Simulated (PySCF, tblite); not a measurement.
# C₂H₁₀BHfNO₇Si, a fragment of a glass network (chain of 3): infrared bands, interaction energy and NMR shifts, part 3 of 4

tblite 0.8.0 and PySCF 2.14.0. Atoms count from 0, parts from 1. Earlier steps stand in the parts before.

### 6 Counterpoise and decomposition: PBE-D3(BJ)/cc-pVDZ Hf:def2-SVP

Job settings and geometry (Å):

```
{"job": {"kind": "inter", "xc": "PBE", "basis": {"default": "cc-pVDZ", "Hf": "def2-SVP"}, "disp": "d3bj"}, "charge": 0, "multiplicity": 1, "parts": [{"atoms": "0-16", "charge": 0, "multiplicity": 1}, {"atoms": "17-22", "charge": 0, "multiplicity": 1}]}
O     -1.199246    -0.794689    -0.502552
B     -0.769860     0.681397    -0.960692
O     -1.634022     1.202308    -1.918447
O     -0.574275     1.477684     0.150896
Si     0.330554     1.252847     1.493024
O      1.113728    -0.135182     1.403358
Hf     0.789909    -1.223670    -0.176671
O      0.645998     0.267232    -1.588311
O      0.417929    -2.785327     0.845378
O      2.639059    -1.537640    -0.492694
H     -1.899841    -0.680818     0.154068
H     -1.738438     0.627464    -2.675924
H     -0.634690     1.230583     2.596963
H      1.269368     2.377610     1.497083
H      1.174003     1.076651    -1.617752
H      0.549680    -2.544794     1.771682
H      3.120816    -1.210813     0.277610
C      2.008769    -4.563953    -1.335942
C      1.178337    -3.461068    -1.694319
N      0.484704    -2.607392    -2.033065
H      3.051252    -4.274221    -1.462004
H      1.821288    -4.790638    -0.285650
H      1.775375    -5.428326    -1.957112
```

Level: PBE-D3(BJ)/cc-pVDZ Hf:def2-SVP interaction energy, counterpoise and uncorrected, gas phase.

Output:

```text
part 1, own basis, geometry of the cluster
coarse grid: 74000 points
cycle   1  E = -892.1215620033  dE = -1.066e+01  |g| = 1.929e+00  |ddm| = 1.081e+01
cycle   2  E = -888.0464321309  dE =  4.075e+00  |g| = 4.273e+00  |ddm| = 1.671e+01
cycle   3  E = -892.6745416402  dE = -4.628e+00  |g| = 9.513e-01  |ddm| = 1.589e+01
cycle   4  E = -892.8626400038  dE = -1.881e-01  |g| = 2.675e-01  |ddm| = 1.388e+00
cycle   5  E = -892.8762138973  dE = -1.357e-02  |g| = 1.009e-01  |ddm| = 5.855e-01
cycle   6  E = -892.8779820334  dE = -1.768e-03  |g| = 5.165e-02  |ddm| = 2.299e-01
cycle   7  E = -892.8784502999  dE = -4.683e-04  |g| = 1.724e-02  |ddm| = 7.217e-02
cycle   8  E = -892.8785049597  dE = -5.466e-05  |g| = 6.609e-03  |ddm| = 2.993e-02
cycle   9  E = -892.8785128000  dE = -7.840e-06  |g| = 1.937e-03  |ddm| = 8.927e-03
final grid: 154568 points
cycle  10  E = -892.8783691109  dE =  1.833e-06  |g| = 3.949e-03  |ddm| = 9.086e-03
cycle  11  E = -892.8783563308  dE =  1.278e-05  |g| = 9.120e-03  |ddm| = 1.453e-02
cycle  12  E = -892.8783718909  dE = -1.556e-05  |g| = 9.414e-04  |ddm| = 1.006e-02
cycle  13  E = -892.8783720738  dE = -1.829e-07  |g| = 1.737e-04  |ddm| = 1.288e-03
cycle  14  E = -892.8783720797  dE = -5.954e-09  |g| = 2.813e-05  |ddm| = 3.038e-04
cycle  15  E = -892.8783720799  dE = -1.360e-10  |g| = 1.217e-05  |ddm| = 4.693e-05
converged SCF energy = -892.8783720799

part 2, own basis, geometry of the cluster
coarse grid: 5096 points
cycle   1  E = -132.5269357063  dE =  2.621e-01  |g| = 4.392e-01  |ddm| = 4.884e+00
cycle   2  E = -132.2795252217  dE =  2.474e-01  |g| = 1.098e+00  |ddm| = 2.186e+00
cycle   3  E = -132.5619800423  dE = -2.825e-01  |g| = 2.513e-01  |ddm| = 1.566e+00
cycle   4  E = -132.5774187851  dE = -1.544e-02  |g| = 2.218e-02  |ddm| = 3.777e-01
cycle   5  E = -132.5775081510  dE = -8.937e-05  |g| = 1.077e-02  |ddm| = 5.363e-02
cycle   6  E = -132.5775381376  dE = -2.999e-05  |g| = 1.231e-03  |ddm| = 2.076e-02
cycle   7  E = -132.5775385917  dE = -4.541e-07  |g| = 2.509e-04  |ddm| = 2.274e-03
final grid: 49528 points
cycle   8  E = -132.5871712557  dE = -8.546e-06  |g| = 8.333e-03  |ddm| = 5.230e-02
cycle   9  E = -132.5871575490  dE =  1.371e-05  |g| = 1.129e-02  |ddm| = 3.655e-02
cycle  10  E = -132.5871861180  dE = -2.857e-05  |g| = 4.003e-03  |ddm| = 2.103e-02
cycle  11  E = -132.5871896420  dE = -3.524e-06  |g| = 4.734e-04  |ddm| = 4.660e-03
cycle  12  E = -132.5871896987  dE = -5.676e-08  |g| = 4.571e-05  |ddm| = 8.007e-04
cycle  13  E = -132.5871896993  dE = -5.542e-10  |g| = 4.280e-06  |ddm| = 6.921e-05
converged SCF energy = -132.5871896993

part 1, own basis, relaxed alone
coarse grid: 74000 points
cycle   1  E = -892.1274531368  dE = -1.062e+01  |g| = 1.905e+00  |ddm| = 1.082e+01
cycle   2  E = -889.6285203732  dE =  2.499e+00  |g| = 3.913e+00  |ddm| = 8.548e+00
cycle   3  E = -892.8093140454  dE = -3.181e+00  |g| = 6.239e-01  |ddm| = 6.340e+00
cycle   4  E = -892.8577037543  dE = -4.839e-02  |g| = 4.096e-01  |ddm| = 1.154e+00
cycle   5  E = -892.8880151234  dE = -3.031e-02  |g| = 1.113e-01  |ddm| = 5.227e-01
cycle   6  E = -892.8903757090  dE = -2.361e-03  |g| = 4.187e-02  |ddm| = 1.750e-01
cycle   7  E = -892.8907096269  dE = -3.339e-04  |g| = 1.137e-02  |ddm| = 6.300e-02
cycle   8  E = -892.8907302364  dE = -2.061e-05  |g| = 5.573e-03  |ddm| = 1.974e-02
cycle   9  E = -892.8907360440  dE = -5.808e-06  |g| = 1.339e-03  |ddm| = 7.794e-03
final grid: 154568 points
cycle  10  E = -892.8907441971  dE =  7.433e-07  |g| = 2.750e-03  |ddm| = 8.046e-03
cycle  11  E = -892.8907375126  dE =  6.684e-06  |g| = 6.500e-03  |ddm| = 1.061e-02
cycle  12  E = -892.8907456158  dE = -8.103e-06  |g| = 5.427e-04  |ddm| = 7.331e-03
cycle  13  E = -892.8907456789  dE = -6.308e-08  |g| = 1.312e-04  |ddm| = 9.412e-04
cycle  14  E = -892.8907456821  dE = -3.199e-09  |g| = 2.486e-05  |ddm| = 1.893e-04
cycle  15  E = -892.8907456822  dE = -1.066e-10  |g| = 9.620e-06  |ddm| = 3.898e-05
converged SCF energy = -892.8907456822

part 2, own basis, relaxed alone
coarse grid: 5096 points
cycle   1  E = -132.5266402314  dE =  2.652e-01  |g| = 4.424e-01  |ddm| = 4.892e+00
cycle   2  E = -132.2844725055  dE =  2.422e-01  |g| = 1.092e+00  |ddm| = 2.186e+00
cycle   3  E = -132.5627045214  dE = -2.782e-01  |g| = 2.465e-01  |ddm| = 1.561e+00
cycle   4  E = -132.5775614835  dE = -1.486e-02  |g| = 2.254e-02  |ddm| = 3.731e-01
cycle   5  E = -132.5776556252  dE = -9.414e-05  |g| = 1.069e-02  |ddm| = 5.357e-02
cycle   6  E = -132.5776849056  dE = -2.928e-05  |g| = 1.315e-03  |ddm| = 2.067e-02
cycle   7  E = -132.5776854375  dE = -5.319e-07  |g| = 2.282e-04  |ddm| = 2.476e-03
final grid: 49528 points
cycle   8  E = -132.5870607666  dE = -8.211e-06  |g| = 8.186e-03  |ddm| = 5.180e-02
cycle   9  E = -132.5870495890  dE =  1.118e-05  |g| = 1.065e-02  |ddm| = 3.600e-02
cycle  10  E = -132.5870771053  dE = -2.752e-05  |g| = 2.686e-03  |ddm| = 2.006e-02
cycle  11  E = -132.5870786453  dE = -1.540e-06  |g| = 5.284e-04  |ddm| = 3.332e-03
cycle  12  E = -132.5870787133  dE = -6.798e-08  |g| = 4.322e-05  |ddm| = 8.006e-04
cycle  13  E = -132.5870787138  dE = -4.886e-10  |g| = 5.284e-06  |ddm| = 6.353e-05
converged SCF energy = -132.5870787138

cluster
final grid: 204096 points
cycle   1  E = -1025.4659761962  dE = -3.655e-02  |g| = 2.943e-01  |ddm| = 1.598e+00
cycle   2  E = -1025.2884848637  dE =  1.775e-01  |g| = 9.369e-01  |ddm| = 1.321e+00
cycle   3  E = -1025.4852322304  dE = -1.967e-01  |g| = 7.427e-02  |ddm| = 1.025e+00
cycle   4  E = -1025.4864425542  dE = -1.210e-03  |g| = 2.394e-02  |ddm| = 1.092e-01
cycle   5  E = -1025.4865348086  dE = -9.225e-05  |g| = 1.035e-02  |ddm| = 3.653e-02
cycle   6  E = -1025.4865533381  dE = -1.853e-05  |g| = 3.005e-03  |ddm| = 1.370e-02
cycle   7  E = -1025.4865553049  dE = -1.967e-06  |g| = 9.286e-04  |ddm| = 4.358e-03
cycle   8  E = -1025.4865554679  dE = -1.630e-07  |g| = 2.782e-04  |ddm| = 1.301e-03
cycle   9  E = -1025.4865554815  dE = -1.359e-08  |g| = 1.018e-04  |ddm| = 4.394e-04
cycle  10  E = -1025.4865554831  dE = -1.638e-09  |g| = 4.572e-05  |ddm| = 1.530e-04
cycle  11  E = -1025.4865554835  dE = -3.442e-10  |g| = 1.795e-05  |ddm| = 6.821e-05
converged SCF energy = -1025.4865554835

part 1 in the basis of the cluster
final grid: 204096 points
cycle   1  E = -892.8815746105  dE = -3.192e-03  |g| = 6.395e-03  |ddm| = 6.842e-01
cycle   2  E = -892.8815499275  dE =  2.468e-05  |g| = 1.324e-02  |ddm| = 2.363e-02
cycle   3  E = -892.8815820943  dE = -3.217e-05  |g| = 1.605e-03  |ddm| = 1.570e-02
cycle   4  E = -892.8815827084  dE = -6.141e-07  |g| = 4.038e-04  |ddm| = 2.539e-03
cycle   5  E = -892.8815827296  dE = -2.112e-08  |g| = 2.332e-04  |ddm| = 6.870e-04
cycle   6  E = -892.8815827396  dE = -1.000e-08  |g| = 6.243e-05  |ddm| = 3.009e-04
cycle   7  E = -892.8815827402  dE = -5.921e-10  |g| = 3.072e-05  |ddm| = 9.951e-05
converged SCF energy = -892.8815827402

part 2 in the basis of the cluster
final grid: 204096 points
cycle   1  E = -132.5914615088  dE = -4.281e-03  |g| = 1.746e-02  |ddm| = 9.998e-01
cycle   2  E = -132.5912203099  dE =  2.412e-04  |g| = 3.728e-02  |ddm| = 7.861e-02
cycle   3  E = -132.5915006052  dE = -2.803e-04  |g| = 1.354e-02  |ddm| = 5.095e-02
cycle   4  E = -132.5915435840  dE = -4.298e-05  |g| = 7.285e-04  |ddm| = 1.717e-02
cycle   5  E = -132.5915437416  dE = -1.576e-07  |g| = 1.921e-04  |ddm| = 1.544e-03
cycle   6  E = -132.5915437524  dE = -1.077e-08  |g| = 5.624e-05  |ddm| = 3.444e-04
cycle   7  E = -132.5915437532  dE = -7.512e-10  |g| = 1.341e-05  |ddm| = 1.078e-04
converged SCF energy = -132.5915437532

Interaction energy (kcal/mol)
  counterpoise      -11.912
  uncorrected       -16.658
  dispersion part    -3.485
  deformation         7.642
  binding            -4.270

Decomposition of the uncorrected value (kcal/mol)
  electrostatic     -35.465
  Pauli              58.142
  orbital           -35.850
  dispersion         -3.485

Charge of each part in the cluster: -0.056 0.056
```

Wall time 3.2 min (1 thread of Arm Neoverse V1, shared host); peak memory 0.98 GiB.

In short: -11.91 kcal/mol with counterpoise, basis-set superposition error 4.75.

### 7 Counterpoise and decomposition: X3LYP-D3(BJ)/6-31G Hf:def2-SVP

Settings changed since step 6:

```diff
@@ -1,2 +1,2 @@
-{"job": {"kind": "inter", "xc": "PBE", "basis": {"default": "cc-pVDZ", "Hf": "def2-SVP"}, "disp": "d3bj"}, "charge": 0, "multiplicity": 1, "parts": [{"atoms": "0-16", "charge": 0, "multiplicity": 1}, {"atoms": "17-22", "charge": 0, "multiplicity": 1}]}
+{"job": {"kind": "inter", "xc": "X3LYP", "basis": {"default": "6-31G", "Hf": "def2-SVP"}, "disp": "d3bj"}, "charge": 0, "multiplicity": 1, "parts": [{"atoms": "0-16", "charge": 0, "multiplicity": 1}, {"atoms": "17-22", "charge": 0, "multiplicity": 1}]}
 O     -1.199246    -0.794689    -0.502552
```

Method: X3LYP-D3(BJ)/6-31G Hf:def2-SVP interaction energy, counterpoise and uncorrected, gas phase.

Output:

```text
part 1, own basis, geometry of the cluster
coarse grid: 74000 points
cycle   1  E = -892.4465957970  dE = -1.060e+01  |g| = 1.796e+00  |ddm| = 8.276e+00
cycle   2  E = -891.6432339682  dE =  8.034e-01  |g| = 2.720e+00  |ddm| = 4.111e+00
cycle   3  E = -893.0696293563  dE = -1.426e+00  |g| = 3.524e-01  |ddm| = 2.690e+00
cycle   4  E = -893.0933896577  dE = -2.376e-02  |g| = 1.365e-01  |ddm| = 4.137e-01
cycle   5  E = -893.0966481814  dE = -3.259e-03  |g| = 4.090e-02  |ddm| = 1.155e-01
cycle   6  E = -893.0970005789  dE = -3.524e-04  |g| = 1.044e-02  |ddm| = 4.521e-02
cycle   7  E = -893.0970191473  dE = -1.857e-05  |g| = 3.474e-03  |ddm| = 9.951e-03
cycle   8  E = -893.0970216575  dE = -2.510e-06  |g| = 7.329e-04  |ddm| = 3.532e-03
final grid: 154568 points
cycle   9  E = -893.0969209850  dE = -2.338e-08  |g| = 1.238e-03  |ddm| = 3.076e-03
cycle  10  E = -893.0969204107  dE =  5.743e-07  |g| = 2.150e-03  |ddm| = 2.423e-03
cycle  11  E = -893.0969212655  dE = -8.547e-07  |g| = 1.625e-04  |ddm| = 1.558e-03
cycle  12  E = -893.0969212704  dE = -4.946e-09  |g| = 2.228e-05  |ddm| = 1.298e-04
cycle  13  E = -893.0969212705  dE = -1.016e-10  |g| = 7.002e-06  |ddm| = 2.947e-05
converged SCF energy = -893.0969212705

part 2, own basis, geometry of the cluster
coarse grid: 5096 points
cycle   1  E = -132.6222170536  dE =  3.269e-01  |g| = 4.304e-01  |ddm| = 2.434e+00
cycle   2  E = -132.4421500372  dE =  1.801e-01  |g| = 9.934e-01  |ddm| = 1.338e+00
cycle   3  E = -132.6688644254  dE = -2.267e-01  |g| = 8.799e-02  |ddm| = 9.050e-01
cycle   4  E = -132.6707928078  dE = -1.928e-03  |g| = 2.392e-02  |ddm| = 1.022e-01
cycle   5  E = -132.6709262183  dE = -1.334e-04  |g| = 4.785e-03  |ddm| = 2.721e-02
cycle   6  E = -132.6709324945  dE = -6.276e-06  |g| = 4.918e-04  |ddm| = 5.754e-03
final grid: 49528 points
cycle   7  E = -132.6481718689  dE = -2.630e-06  |g| = 3.403e-03  |ddm| = 8.161e-03
cycle   8  E = -132.6481695733  dE =  2.296e-06  |g| = 4.698e-03  |ddm| = 6.699e-03
cycle   9  E = -132.6481742252  dE = -4.652e-06  |g| = 1.820e-03  |ddm| = 4.496e-03
cycle  10  E = -132.6481749478  dE = -7.227e-07  |g| = 1.082e-04  |ddm| = 1.446e-03
cycle  11  E = -132.6481749506  dE = -2.823e-09  |g| = 2.070e-05  |ddm| = 1.234e-04
cycle  12  E = -132.6481749507  dE = -9.911e-11  |g| = 3.490e-06  |ddm| = 2.363e-05
converged SCF energy = -132.6481749507

part 1, own basis, relaxed alone
coarse grid: 74000 points
cycle   1  E = -892.4588051603  dE = -1.054e+01  |g| = 1.757e+00  |ddm| = 8.257e+00
cycle   2  E = -891.6347044556  dE =  8.241e-01  |g| = 2.709e+00  |ddm| = 4.463e+00
cycle   3  E = -893.0678381309  dE = -1.433e+00  |g| = 3.946e-01  |ddm| = 3.012e+00
cycle   4  E = -893.0964596944  dE = -2.862e-02  |g| = 1.481e-01  |ddm| = 4.535e-01
cycle   5  E = -893.1000779127  dE = -3.618e-03  |g| = 5.221e-02  |ddm| = 1.333e-01
cycle   6  E = -893.1006502667  dE = -5.724e-04  |g| = 1.204e-02  |ddm| = 5.652e-02
cycle   7  E = -893.1006754171  dE = -2.515e-05  |g| = 3.797e-03  |ddm| = 1.153e-02
cycle   8  E = -893.1006783845  dE = -2.967e-06  |g| = 8.245e-04  |ddm| = 4.075e-03
final grid: 154568 points
cycle   9  E = -893.1007710393  dE =  4.816e-08  |g| = 1.542e-03  |ddm| = 3.733e-03
cycle  10  E = -893.1007700617  dE =  9.776e-07  |g| = 2.753e-03  |ddm| = 3.146e-03
cycle  11  E = -893.1007714812  dE = -1.419e-06  |g| = 1.729e-04  |ddm| = 2.049e-03
cycle  12  E = -893.1007714868  dE = -5.605e-09  |g| = 2.275e-05  |ddm| = 1.399e-04
cycle  13  E = -893.1007714869  dE = -9.254e-11  |g| = 1.063e-05  |ddm| = 3.057e-05
converged SCF energy = -893.1007714869

part 2, own basis, relaxed alone
coarse grid: 5096 points
cycle   1  E = -132.6225343617  dE =  3.296e-01  |g| = 4.311e-01  |ddm| = 2.437e+00
cycle   2  E = -132.4489168286  dE =  1.736e-01  |g| = 9.811e-01  |ddm| = 1.329e+00
cycle   3  E = -132.6690719893  dE = -2.202e-01  |g| = 8.639e-02  |ddm| = 8.948e-01
cycle   4  E = -132.6709368310  dE = -1.865e-03  |g| = 2.340e-02  |ddm| = 1.022e-01
cycle   5  E = -132.6710641986  dE = -1.274e-04  |g| = 4.816e-03  |ddm| = 2.653e-02
cycle   6  E = -132.6710705637  dE = -6.365e-06  |g| = 4.602e-04  |ddm| = 5.745e-03
final grid: 49528 points
cycle   7  E = -132.6483070928  dE = -2.938e-06  |g| = 3.379e-03  |ddm| = 7.688e-03
cycle   8  E = -132.6483049593  dE =  2.134e-06  |g| = 4.614e-03  |ddm| = 6.736e-03
cycle   9  E = -132.6483094881  dE = -4.529e-06  |g| = 1.752e-03  |ddm| = 4.416e-03
cycle  10  E = -132.6483101561  dE = -6.680e-07  |g| = 1.073e-04  |ddm| = 1.401e-03
cycle  11  E = -132.6483101590  dE = -2.813e-09  |g| = 1.957e-05  |ddm| = 1.269e-04
cycle  12  E = -132.6483101590  dE = -9.078e-11  |g| = 3.291e-06  |ddm| = 2.152e-05
converged SCF energy = -132.6483101590

cluster
final grid: 204096 points
cycle   1  E = -1025.7540929428  dE = -4.240e-02  |g| = 2.222e-01  |ddm| = 1.352e+00
cycle   2  E = -1025.6982204397  dE =  5.587e-02  |g| = 5.552e-01  |ddm| = 5.622e-01
cycle   3  E = -1025.7649894804  dE = -6.677e-02  |g| = 2.571e-02  |ddm| = 4.000e-01
cycle   4  E = -1025.7651123215  dE = -1.228e-04  |g| = 1.174e-02  |ddm| = 3.142e-02
cycle   5  E = -1025.7651355897  dE = -2.327e-05  |g| = 3.626e-03  |ddm| = 1.061e-02
cycle   6  E = -1025.7651383463  dE = -2.757e-06  |g| = 8.685e-04  |ddm| = 4.007e-03
cycle   7  E = -1025.7651384877  dE = -1.414e-07  |g| = 3.973e-04  |ddm| = 1.057e-03
cycle   8  E = -1025.7651385165  dE = -2.877e-08  |g| = 1.011e-04  |ddm| = 3.553e-04
cycle   9  E = -1025.7651385185  dE = -2.043e-09  |g| = 3.770e-05  |ddm| = 1.205e-04
cycle  10  E = -1025.7651385188  dE = -2.583e-10  |g| = 1.340e-05  |ddm| = 3.964e-05
converged SCF energy = -1025.7651385188

part 1 in the basis of the cluster
final grid: 204096 points
cycle   1  E = -893.1000259876  dE = -3.094e-03  |g| = 5.258e-03  |ddm| = 4.969e-01
cycle   2  E = -893.1000251458  dE =  8.418e-07  |g| = 7.232e-03  |ddm| = 1.697e-02
cycle   3  E = -893.1000346301  dE = -9.484e-06  |g| = 1.190e-03  |ddm| = 6.105e-03
cycle   4  E = -893.1000348554  dE = -2.254e-07  |g| = 6.088e-04  |ddm| = 1.592e-03
cycle   5  E = -893.1000349329  dE = -7.742e-08  |g| = 1.317e-04  |ddm| = 5.974e-04
cycle   6  E = -893.1000349361  dE = -3.228e-09  |g| = 2.726e-05  |ddm| = 1.193e-04
cycle   7  E = -893.1000349362  dE = -1.073e-10  |g| = 1.500e-05  |ddm| = 3.388e-05
converged SCF energy = -893.1000349362

part 2 in the basis of the cluster
final grid: 204096 points
cycle   1  E = -132.6535048385  dE = -5.336e-03  |g| = 1.778e-02  |ddm| = 9.507e-01
cycle   2  E = -132.6533731604  dE =  1.317e-04  |g| = 3.266e-02  |ddm| = 6.630e-02
cycle   3  E = -132.6535956671  dE = -2.225e-04  |g| = 7.304e-03  |ddm| = 2.699e-02
cycle   4  E = -132.6536079192  dE = -1.225e-05  |g| = 1.151e-03  |ddm| = 6.867e-03
cycle   5  E = -132.6536083035  dE = -3.843e-07  |g| = 1.057e-04  |ddm| = 1.985e-03
cycle   6  E = -132.6536083064  dE = -2.858e-09  |g| = 3.663e-05  |ddm| = 1.373e-04
cycle   7  E = -132.6536083067  dE = -3.525e-10  |g| = 4.277e-06  |ddm| = 4.057e-05
converged SCF energy = -132.6536083067

Interaction energy (kcal/mol)
  counterpoise      -14.055
  uncorrected       -19.416
  dispersion part    -6.841
  deformation         2.754
  binding           -11.301

Decomposition of the uncorrected value (kcal/mol)
  electrostatic     -34.165
  Pauli              55.129
  orbital           -33.538
  dispersion         -6.841

Charge of each part in the cluster: -0.056 0.056
```

Wall time 82 s (1 thread of Arm Neoverse V1, shared host); peak memory 0.81 GiB.

In short: -14.05 kcal/mol with counterpoise, basis-set superposition error 5.36.

[end of part 3 of 4]
